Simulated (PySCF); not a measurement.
# B₂H₆O₂Si: core binding energies at several levels of theory, part 2 of 3

PySCF 2.14.0. Atoms count from 0. Earlier steps stand in the parts before.

### 6 X-ray photoelectron lines: PBE, X2C

What the job is given:

```
{"job": {"kind": "xps", "xc": "PBE"}, "charge": 0, "multiplicity": 1}
B      2.416348     1.100884     0.570371
O      1.399995     0.495918    -0.045323
B      0.394740    -0.140895    -0.683346
O     -0.897551     0.081846    -0.350540
Si    -1.719806     1.049753     0.743565
H      2.913652     0.578107     1.544178
H      2.808857     2.162899     0.139328
H      0.660848    -0.921161    -1.564161
H     -0.810581     1.511790     1.833448
H     -2.825613     0.235603     1.315748
H     -2.273375     2.225848     0.015955
```

Level: delta-SCF UKS PBE, pcX-2 on the ionised atom, pcseg-1 elsewhere, spin-free X2C.

The program printed:

```text
ground state, core basis on atom 0 (B), 135 functions
  cycle   1  E = -493.46474815  |g| = 8.79e-01
  cycle   2  E = -492.77624847  |g| = 2.03e+00
  cycle   3  E = -493.60642492  |g| = 1.36e-01
  cycle   4  E = -493.61109528  |g| = 6.56e-02
  cycle   5  E = -493.61233589  |g| = 1.31e-02
  cycle   6  E = -493.61236816  |g| = 7.42e-03
  cycle   7  E = -493.61237862  |g| = 2.14e-03
  cycle   8  E = -493.61237988  |g| = 3.52e-04
  E(ground) = -493.61215325 Eh
hole in B 1s of atom 0
  cycle   1  E = -485.98833841  |g| = 1.16e+00
  cycle   2  E = -483.65506949  |g| = 2.06e+00
  cycle   3  E = -486.18388361  |g| = 6.17e-01
  cycle   4  E = -486.28256462  |g| = 5.27e-01
  cycle   5  E = -486.37651208  |g| = 1.90e-01
  cycle   6  E = -486.38993559  |g| = 8.70e-02
  cycle   7  E = -486.39388138  |g| = 2.40e-02
  cycle   8  E = -486.39408934  |g| = 8.68e-03
  cycle   9  E = -486.39414217  |g| = 2.81e-03
  cycle  10  E = -486.39414991  |g| = 9.50e-04
  cycle  11  E = -486.39415156  |g| = 4.81e-04
  E(ion) = -486.39393453 Eh   <S^2> = 0.7989   hole on atom = 1.000   binding energy = 196.418 eV
ground state, core basis on atom 1 (O), 135 functions
  cycle   1  E = -493.64451283  |g| = 1.16e-01
  cycle   2  E = -493.64327682  |g| = 9.25e-02
  cycle   3  E = -493.64324004  |g| = 9.50e-02
  cycle   4  E = -493.64478868  |g| = 9.69e-03
  cycle   5  E = -493.64480885  |g| = 2.36e-03
  cycle   6  E = -493.64480873  |g| = 4.01e-04
  E(ground) = -493.64474620 Eh
hole in O 1s of atom 1
  cycle   1  E = -473.03935442  |g| = 2.26e+00
  cycle   2  E = -472.21764558  |g| = 2.48e+00
  cycle   3  E = -473.71480212  |g| = 6.26e-01
  cycle   4  E = -473.66414100  |g| = 7.10e-01
  cycle   5  E = -473.86191173  |g| = 6.66e-02
  cycle   6  E = -473.86351657  |g| = 1.18e-02
  cycle   7  E = -473.86357255  |g| = 4.00e-03
  cycle   8  E = -473.86358128  |g| = 5.50e-04
  cycle   9  E = -473.86358072  |g| = 1.08e-04
  E(ion) = -473.86354126 Eh   <S^2> = 0.7561   hole on atom = 1.000   binding energy = 538.274 eV
ground state, core basis on atom 2 (B), 135 functions
  cycle   1  E = -493.61432299  |g| = 9.91e-02
  cycle   2  E = -493.60937703  |g| = 1.83e-01
  cycle   3  E = -493.61539702  |g| = 2.63e-02
  cycle   4  E = -493.61547024  |g| = 1.82e-02
  cycle   5  E = -493.61553125  |g| = 3.25e-03
  cycle   6  E = -493.61553356  |g| = 4.53e-04
  E(ground) = -493.61553793 Eh
hole in B 1s of atom 2
  cycle   1  E = -485.96959050  |g| = 1.18e+00
  cycle   2  E = -483.99907907  |g| = 2.03e+00
  cycle   3  E = -486.18752393  |g| = 5.42e-01
  cycle   4  E = -486.31884770  |g| = 3.78e-01
  cycle   5  E = -486.35479892  |g| = 2.49e-01
  cycle   6  E = -486.37483033  |g| = 1.05e-01
  cycle   7  E = -486.37904149  |g| = 2.55e-02
  cycle   8  E = -486.37932160  |g| = 3.97e-03
  cycle   9  E = -486.37933354  |g| = 8.98e-04
  cycle  10  E = -486.37933358  |g| = 4.86e-04
  E(ion) = -486.37928836 Eh   <S^2> = 0.7745   hole on atom = 1.000   binding energy = 196.908 eV
ground state, core basis on atom 3 (O), 135 functions
  cycle   1  E = -493.64688567  |g| = 1.18e-01
  cycle   2  E = -493.64546783  |g| = 9.82e-02
  cycle   3  E = -493.64563406  |g| = 9.52e-02
  cycle   4  E = -493.64722372  |g| = 9.64e-03
  cycle   5  E = -493.64724479  |g| = 3.15e-03
  cycle   6  E = -493.64724553  |g| = 5.19e-04
  cycle   7  E = -493.64724527  |g| = 1.21e-04
  E(ground) = -493.64736491 Eh
hole in O 1s of atom 3
  cycle   1  E = -473.06444565  |g| = 2.26e+00
  cycle   2  E = -472.06109145  |g| = 2.53e+00
  cycle   3  E = -473.74876953  |g| = 5.77e-01
  cycle   4  E = -473.73139187  |g| = 6.30e-01
  cycle   5  E = -473.88931792  |g| = 1.09e-01
  cycle   6  E = -473.89369393  |g| = 3.45e-02
  cycle   7  E = -473.89435281  |g| = 7.12e-03
  cycle   8  E = -473.89437693  |g| = 1.15e-03
  cycle   9  E = -473.89437742  |g| = 2.39e-04
  E(ion) = -473.89444545 Eh   <S^2> = 0.7562   hole on atom = 1.000   binding energy = 537.504 eV
ground state, core basis on atom 4 (Si), 146 functions
  cycle   1  E = -493.68793988  |g| = 2.78e-01
  cycle   2  E = -493.68426899  |g| = 1.67e-01
  cycle   3  E = -493.68092694  |g| = 2.09e-01
  cycle   4  E = -493.68901729  |g| = 2.63e-02
  cycle   5  E = -493.68912048  |g| = 1.08e-02
  cycle   6  E = -493.68914291  |g| = 1.17e-03
  cycle   7  E = -493.68914147  |g| = 2.12e-04
  E(ground) = -493.68908719 Eh
hole in Si 1s of atom 4
  cycle   1  E = -424.83183496  |g| = 4.41e+00
  cycle   2  E = -423.30245020  |g| = 2.59e+00
  cycle   3  E = -421.28575591  |g| = 2.21e+00
  cycle   4  E = -425.68221816  |g| = 7.07e-01
  cycle   5  E = -425.75059578  |g| = 6.24e-01
  cycle   6  E = -425.89590107  |g| = 1.34e-01
  cycle   7  E = -425.90581459  |g| = 4.82e-02
  cycle   8  E = -425.90655724  |g| = 2.16e-02
  cycle   9  E = -425.90673983  |g| = 2.79e-03
  cycle  10  E = -425.90674404  |g| = 5.86e-04
  cycle  11  E = -425.90674399  |g| = 2.33e-04
  E(ion) = -425.90667322 Eh   <S^2> = 0.7514   hole on atom = 1.000   binding energy = 1844.453 eV
hole in Si 2p of atom 4
  cycle   1  E = -489.41943080  |g| = 1.23e+00
  cycle   2  E = -487.77540360  |g| = 1.59e+00
  cycle   3  E = -489.42044160  |g| = 6.91e-01
  cycle   4  E = -489.69594553  |g| = 2.78e-01
  cycle   5  E = -489.72423863  |g| = 1.95e-01
  cycle   6  E = -489.73900398  |g| = 2.47e-02
  cycle   7  E = -489.73933628  |g| = 1.04e-02
  cycle   8  E = -489.73937013  |g| = 7.24e-03
  cycle   9  E = -489.73939016  |g| = 8.48e-04
  cycle  10  E = -489.73938923  |g| = 3.02e-04
  E(ion) = -489.73932576 Eh   <S^2> = 0.7516   hole on atom = 1.002   binding energy = 107.478 eV
  2p3/2 = 107.216 eV   2p1/2 = 107.842 eV
```

Run time: 14 s. Hardware: 1 thread of Arm Neoverse V2, shared host; peak memory 0.52 GiB.

The holes in one table. −ε is the ground-state orbital energy:

```csv
hole,stands for,environment,ΔSCF (eV; 2p as the shell's mean),−ε (eV),⟨S²⟩
B1s on B0,B0,"boron bonded to O, 2 H",196.42,178.1,0.799
O1s on O1,O1,oxygen bonded to 2 B,538.27,511.7,0.756
B1s on B2,B2,"boron bonded to 2 O, H",196.91,178.7,0.775
O1s on O3,O3,"oxygen bonded to B, Si",537.50,511.1,0.756
Si1s on Si4,Si4,"silicon bonded to O, 3 H",1844.45,1784.4,0.751
Si2p on Si4,Si4,"silicon bonded to O, 3 H",107.42,94.9,0.752
```

With the spin-orbit splitting: Si4 2p3/2 107.22, 2p1/2 107.84 eV. The table gives each 2p level as the mean over the whole 2p shell (two parts 2p3/2, one part 2p1/2), which differs a little from the single hole in the log.

### 7 Core holes by ΔSCF: HF, X2C

The job, as its differences from that of step 6:

```diff
@@ -1,2 +1,2 @@
-{"job": {"kind": "xps", "xc": "PBE"}, "charge": 0, "multiplicity": 1}
+{"job": {"kind": "xps", "xc": "HF"}, "charge": 0, "multiplicity": 1}
 B      2.416348     1.100884     0.570371
```

Method: delta-SCF UKS HF, pcX-2 on the ionised atom, pcseg-1 elsewhere, spin-free X2C.

The program printed:

```text
ground state, core basis on atom 0 (B), 135 functions
  cycle   1  E = -492.18568951  |g| = 6.30e-01
  cycle   2  E = -492.26559307  |g| = 3.43e-01
  cycle   3  E = -492.28768771  |g| = 6.69e-02
  cycle   4  E = -492.28908334  |g| = 8.13e-03
  cycle   5  E = -492.28911173  |g| = 3.12e-03
  cycle   6  E = -492.28911398  |g| = 9.57e-04
  cycle   7  E = -492.28911429  |g| = 1.68e-04
  E(ground) = -492.28911429 Eh
hole in B 1s of atom 0
  cycle   1  E = -484.64369859  |g| = 1.14e+00
  cycle   2  E = -484.95179016  |g| = 4.12e-01
  cycle   3  E = -485.01467365  |g| = 1.40e-01
  cycle   4  E = -485.02206528  |g| = 4.11e-02
  cycle   5  E = -485.02295583  |g| = 1.42e-02
  cycle   6  E = -485.02334447  |g| = 1.04e-02
  cycle   7  E = -485.02370823  |g| = 7.66e-03
  cycle   8  E = -485.02395529  |g| = 5.99e-03
  cycle   9  E = -485.02416873  |g| = 4.73e-03
  cycle  10  E = -485.02439775  |g| = 2.85e-03
  cycle  11  E = -485.02448411  |g| = 1.14e-03
  cycle  12  E = -485.02448703  |g| = 3.44e-04
  E(ion) = -485.02448703 Eh   <S^2> = 0.8494   hole on atom = 1.000   binding energy = 197.681 eV
ground state, core basis on atom 1 (O), 135 functions
  cycle   1  E = -492.32615614  |g| = 3.63e-02
  cycle   2  E = -492.32627944  |g| = 7.44e-03
  cycle   3  E = -492.32628794  |g| = 4.71e-03
  cycle   4  E = -492.32629143  |g| = 4.57e-04
  E(ground) = -492.32629143 Eh
hole in O 1s of atom 1
  cycle   1  E = -471.73262845  |g| = 2.21e+00
  cycle   2  E = -472.27952563  |g| = 1.12e+00
  cycle   3  E = -472.54024041  |g| = 9.99e-02
  cycle   4  E = -472.54305492  |g| = 2.89e-02
  cycle   5  E = -472.54342917  |g| = 1.39e-02
  cycle   6  E = -472.54358363  |g| = 4.07e-03
  cycle   7  E = -472.54360071  |g| = 9.44e-04
  cycle   8  E = -472.54360164  |g| = 2.25e-04
  E(ion) = -472.54360164 Eh   <S^2> = 0.7658   hole on atom = 1.000   binding energy = 538.314 eV
ground state, core basis on atom 2 (B), 135 functions
  cycle   1  E = -492.29304403  |g| = 5.05e-02
  cycle   2  E = -492.29332655  |g| = 3.03e-02
  cycle   3  E = -492.29348160  |g| = 3.25e-03
  cycle   4  E = -492.29348412  |g| = 6.88e-04
  cycle   5  E = -492.29348424  |g| = 2.77e-04
  E(ground) = -492.29348424 Eh
hole in B 1s of atom 2
  cycle   1  E = -484.62342496  |g| = 1.15e+00
  cycle   2  E = -484.90823976  |g| = 4.67e-01
  cycle   3  E = -484.99126289  |g| = 1.36e-01
  cycle   4  E = -484.99842790  |g| = 3.37e-02
  cycle   5  E = -484.99906960  |g| = 1.29e-02
  cycle   6  E = -484.99932919  |g| = 7.34e-03
  cycle   7  E = -484.99947850  |g| = 3.68e-03
  cycle   8  E = -484.99951877  |g| = 2.23e-03
  cycle   9  E = -484.99953166  |g| = 1.15e-03
  cycle  10  E = -484.99953642  |g| = 5.53e-04
  cycle  11  E = -484.99953769  |g| = 2.45e-04
  E(ion) = -484.99953769 Eh   <S^2> = 0.7805   hole on atom = 1.000   binding energy = 198.478 eV
ground state, core basis on atom 3 (O), 135 functions
  cycle   1  E = -492.32878706  |g| = 3.87e-02
  cycle   2  E = -492.32893717  |g| = 9.55e-03
  cycle   3  E = -492.32894953  |g| = 5.66e-03
  cycle   4  E = -492.32895471  |g| = 4.62e-04
  E(ground) = -492.32895471 Eh
hole in O 1s of atom 3
  cycle   1  E = -471.75170995  |g| = 2.21e+00
  cycle   2  E = -472.29112721  |g| = 1.14e+00
  cycle   3  E = -472.56532756  |g| = 1.01e-01
  cycle   4  E = -472.56814781  |g| = 2.61e-02
  cycle   5  E = -472.56848229  |g| = 1.39e-02
  cycle   6  E = -472.56863997  |g| = 4.38e-03
  cycle   7  E = -472.56866057  |g| = 9.65e-04
  cycle   8  E = -472.56866154  |g| = 2.98e-04
  E(ion) = -472.56866154 Eh   <S^2> = 0.7668   hole on atom = 1.000   binding energy = 537.705 eV
ground state, core basis on atom 4 (Si), 146 functions
  cycle   1  E = -492.36689887  |g| = 8.61e-02
  cycle   2  E = -492.36731450  |g| = 3.30e-02
  cycle   3  E = -492.36747896  |g| = 1.15e-02
  cycle   4  E = -492.36750353  |g| = 9.82e-04
  cycle   5  E = -492.36750389  |g| = 4.32e-04
  E(ground) = -492.36750389 Eh
hole in Si 1s of atom 4
  cycle   1  E = -423.39124992  |g| = 4.31e+00
  cycle   2  E = -424.33700073  |g| = 9.88e-01
  cycle   3  E = -424.42307893  |g| = 8.90e-02
  cycle   4  E = -424.42488388  |g| = 3.56e-02
  cycle   5  E = -424.42536224  |g| = 7.37e-03
  cycle   6  E = -424.42540469  |g| = 3.02e-03
  cycle   7  E = -424.42541926  |g| = 1.64e-03
  cycle   8  E = -424.42542539  |g| = 8.38e-04
  cycle   9  E = -424.42542683  |g| = 3.45e-04
  E(ion) = -424.42542683 Eh   <S^2> = 0.7543   hole on atom = 1.000   binding energy = 1848.798 eV
hole in Si 2p of atom 4
  cycle   1  E = -488.10654996  |g| = 1.20e+00
  cycle   2  E = -488.38940613  |g| = 3.76e-01
  cycle   3  E = -488.41174644  |g| = 3.68e-02
  cycle   4  E = -488.41223973  |g| = 1.97e-02
  cycle   5  E = -488.41242521  |g| = 6.41e-03
  cycle   6  E = -488.41247654  |g| = 3.33e-03
  cycle   7  E = -488.41249845  |g| = 1.48e-03
  cycle   8  E = -488.41250300  |g| = 6.67e-04
  cycle   9  E = -488.41250364  |g| = 2.72e-04
  E(ion) = -488.41250364 Eh   <S^2> = 0.7571   hole on atom = 1.002   binding energy = 107.621 eV
  2p3/2 = 107.411 eV   2p1/2 = 108.005 eV
```

Wall time 15 s (1 thread of Arm Neoverse V2, shared host); peak memory 0.52 GiB.

The holes in one table. −ε is the ground-state orbital energy:

```csv
hole,stands for,environment,ΔSCF (eV; 2p as the shell's mean),−ε (eV),⟨S²⟩
B1s on B0,B0,"boron bonded to O, 2 H",197.68,208.0,0.849
O1s on O1,O1,oxygen bonded to 2 B,538.31,560.4,0.766
B1s on B2,B2,"boron bonded to 2 O, H",198.48,208.7,0.781
O1s on O3,O3,"oxygen bonded to B, Si",537.70,559.9,0.767
Si1s on Si4,Si4,"silicon bonded to O, 3 H",1848.80,1876.9,0.754
Si2p on Si4,Si4,"silicon bonded to O, 3 H",107.61,115.9,0.757
```

With the spin-orbit splitting: Si4 2p3/2 107.41, 2p1/2 108.01 eV. The table gives each 2p level as the mean over the whole 2p shell (two parts 2p3/2, one part 2p1/2), which differs a little from the single hole in the log.

### 8 X-ray photoelectron lines: SCAN, X2C

The job, as its differences from that of step 7:

```diff
@@ -1,2 +1,2 @@
-{"job": {"kind": "xps", "xc": "HF"}, "charge": 0, "multiplicity": 1}
+{"job": {"kind": "xps", "basis": "pcX-1"}, "charge": 0, "multiplicity": 1}
 B      2.416348     1.100884     0.570371
```

With the program's defaults for keys left out, this is: delta-SCF UKS SCAN, pcX-1 on the ionised atom, pcseg-1 elsewhere, spin-free X2C.

The program printed:

```text
ground state, core basis on atom 0 (B), 114 functions
  cycle   1  E = -493.78569911  |g| = 8.20e-01
  cycle   2  E = -493.40306287  |g| = 1.62e+00
  cycle   3  E = -493.90826131  |g| = 1.09e-01
  cycle   4  E = -493.91114505  |g| = 4.00e-02
  cycle   5  E = -493.91158594  |g| = 6.97e-03
  cycle   6  E = -493.91159598  |g| = 2.05e-03
  cycle   7  E = -493.91160067  |g| = 6.87e-04
  cycle   8  E = -493.91159816  |g| = 5.14e-04
  cycle   9  E = -493.91159936  |g| = 4.75e-05
  E(ground) = -493.95273318 Eh
hole in B 1s of atom 0
  cycle   1  E = -486.26858524  |g| = 1.15e+00
  cycle   2  E = -484.35167901  |g| = 1.79e+00
  cycle   3  E = -486.46157031  |g| = 5.74e-01
  cycle   4  E = -486.59735158  |g| = 3.76e-01
  cycle   5  E = -486.64796526  |g| = 1.71e-01
  cycle   6  E = -486.65771814  |g| = 7.40e-02
  cycle   7  E = -486.66016120  |g| = 2.42e-02
  cycle   8  E = -486.66038983  |g| = 9.20e-03
  cycle   9  E = -486.66045735  |g| = 3.31e-03
  cycle  10  E = -486.66047830  |g| = 1.98e-03
  cycle  11  E = -486.66048711  |g| = 1.05e-03
  cycle  12  E = -486.66049154  |g| = 3.35e-04
  E(ion) = -486.70134648 Eh   <S^2> = 0.8067   hole on atom = 1.000   binding energy = 197.320 eV
ground state, core basis on atom 1 (O), 114 functions
  cycle   1  E = -493.91572699  |g| = 3.38e-02
  cycle   2  E = -493.91533072  |g| = 5.53e-02
  cycle   3  E = -493.91584322  |g| = 7.99e-03
  cycle   4  E = -493.91585115  |g| = 4.20e-03
  cycle   5  E = -493.91585563  |g| = 5.05e-04
  cycle   6  E = -493.91585557  |g| = 7.31e-05
  E(ground) = -493.95256199 Eh
hole in O 1s of atom 1
  cycle   1  E = -473.28242467  |g| = 2.22e+00
  cycle   2  E = -472.86154087  |g| = 2.15e+00
  cycle   3  E = -473.99811275  |g| = 5.18e-01
  cycle   4  E = -473.99456032  |g| = 5.01e-01
  cycle   5  E = -474.09167220  |g| = 4.52e-02
  cycle   6  E = -474.09242940  |g| = 6.48e-03
  cycle   7  E = -474.09244565  |g| = 2.38e-03
  cycle   8  E = -474.09244848  |g| = 6.42e-04
  cycle   9  E = -474.09244821  |g| = 1.75e-04
  E(ion) = -474.13024737 Eh   <S^2> = 0.7607   hole on atom = 1.000   binding energy = 539.393 eV
ground state, core basis on atom 2 (B), 114 functions
  cycle   1  E = -493.91260471  |g| = 4.35e-02
  cycle   2  E = -493.91183943  |g| = 7.51e-02
  cycle   3  E = -493.91287841  |g| = 9.13e-03
  cycle   4  E = -493.91289165  |g| = 4.72e-03
  cycle   5  E = -493.91289508  |g| = 1.18e-03
  cycle   6  E = -493.91289472  |g| = 2.41e-04
  E(ground) = -493.95416482 Eh
hole in B 1s of atom 2
  cycle   1  E = -486.24659920  |g| = 1.16e+00
  cycle   2  E = -484.66575844  |g| = 1.82e+00
  cycle   3  E = -486.47546292  |g| = 4.98e-01
  cycle   4  E = -486.60340671  |g| = 2.96e-01
  cycle   5  E = -486.62412261  |g| = 2.01e-01
  cycle   6  E = -486.63846454  |g| = 6.70e-02
  cycle   7  E = -486.64017964  |g| = 2.12e-02
  cycle   8  E = -486.64040709  |g| = 5.99e-03
  cycle   9  E = -486.64045241  |g| = 3.11e-03
  cycle  10  E = -486.64046533  |g| = 1.34e-03
  cycle  11  E = -486.64046725  |g| = 3.36e-04
  E(ion) = -486.68170413 Eh   <S^2> = 0.7960   hole on atom = 1.000   binding energy = 197.894 eV
ground state, core basis on atom 3 (O), 114 functions
  cycle   1  E = -493.91563162  |g| = 2.93e-02
  cycle   2  E = -493.91542567  |g| = 4.05e-02
  cycle   3  E = -493.91569986  |g| = 9.70e-03
  cycle   4  E = -493.91571211  |g| = 3.53e-03
  cycle   5  E = -493.91571556  |g| = 6.63e-04
  cycle   6  E = -493.91571643  |g| = 1.06e-04
  E(ground) = -493.95295983 Eh
hole in O 1s of atom 3
  cycle   1  E = -473.30202679  |g| = 2.22e+00
  cycle   2  E = -472.76314425  |g| = 2.20e+00
  cycle   3  E = -474.02270746  |g| = 5.04e-01
  cycle   4  E = -474.03967956  |g| = 4.50e-01
  cycle   5  E = -474.11811375  |g| = 6.84e-02
  cycle   6  E = -474.11976632  |g| = 1.87e-02
  cycle   7  E = -474.11996611  |g| = 4.63e-03
  cycle   8  E = -474.11997644  |g| = 1.02e-03
  cycle   9  E = -474.11997836  |g| = 3.05e-04
  E(ion) = -474.15801072 Eh   <S^2> = 0.7611   hole on atom = 1.000   binding energy = 538.648 eV
ground state, core basis on atom 4 (Si), 126 functions
  cycle   1  E = -494.01079790  |g| = 1.84e-01
  cycle   2  E = -494.01060433  |g| = 5.75e-02
  cycle   3  E = -494.01001495  |g| = 7.46e-02
  cycle   4  E = -494.01102668  |g| = 1.25e-02
  cycle   5  E = -494.01104712  |g| = 3.59e-03
  cycle   6  E = -494.01105076  |g| = 3.84e-04
  E(ground) = -494.00927486 Eh
hole in Si 1s of atom 4
  cycle   1  E = -425.04739229  |g| = 4.35e+00
  cycle   2  E = -423.84903959  |g| = 2.30e+00
  cycle   3  E = -421.98975749  |g| = 2.09e+00
  cycle   4  E = -425.91906185  |g| = 6.13e-01
  cycle   5  E = -426.01928454  |g| = 4.25e-01
  cycle   6  E = -426.08808226  |g| = 8.06e-02
  cycle   7  E = -426.09184759  |g| = 2.50e-02
  cycle   8  E = -426.09198626  |g| = 1.90e-02
  cycle   9  E = -426.09211864  |g| = 3.08e-03
  cycle  10  E = -426.09212464  |g| = 9.76e-04
  cycle  11  E = -426.09212439  |g| = 2.43e-04
  E(ion) = -426.09904219 Eh   <S^2> = 0.7522   hole on atom = 1.000   binding energy = 1847.932 eV
hole in Si 2p of atom 4
  cycle   1  E = -489.70427621  |g| = 1.22e+00
  cycle   2  E = -488.25664716  |g| = 1.40e+00
  cycle   3  E = -489.68690338  |g| = 7.16e-01
  cycle   4  E = -489.97246972  |g| = 2.50e-01
  cycle   5  E = -490.00314316  |g| = 1.70e-01
  cycle   6  E = -490.01534560  |g| = 2.24e-02
  cycle   7  E = -490.01554805  |g| = 1.53e-02
  cycle   8  E = -490.01563454  |g| = 6.38e-03
  cycle   9  E = -490.01564976  |g| = 7.26e-04
  cycle  10  E = -490.01565100  |g| = 3.45e-04
  E(ion) = -490.02542259 Eh   <S^2> = 0.7513   hole on atom = 1.003   binding energy = 108.406 eV
  2p3/2 = 108.142 eV   2p1/2 = 108.766 eV
```

It took 18 s on 1 thread of Arm Neoverse V2, shared host; peak memory 0.52 GiB.

The holes in one table. −ε is the ground-state orbital energy:

```csv
hole,stands for,environment,ΔSCF (eV; 2p as the shell's mean),−ε (eV),⟨S²⟩
B1s on B0,B0,"boron bonded to O, 2 H",197.32,181.0,0.807
O1s on O1,O1,oxygen bonded to 2 B,539.39,517.4,0.761
B1s on B2,B2,"boron bonded to 2 O, H",197.89,181.7,0.796
O1s on O3,O3,"oxygen bonded to B, Si",538.65,516.9,0.761
Si1s on Si4,Si4,"silicon bonded to O, 3 H",1847.93,1794.4,0.752
Si2p on Si4,Si4,"silicon bonded to O, 3 H",108.35,97.2,0.751
```

With the spin-orbit splitting: Si4 2p3/2 108.14, 2p1/2 108.77 eV. The table gives each 2p level as the mean over the whole 2p shell (two parts 2p3/2, one part 2p1/2), which differs a little from the single hole in the log.

[end of part 2 of 3]
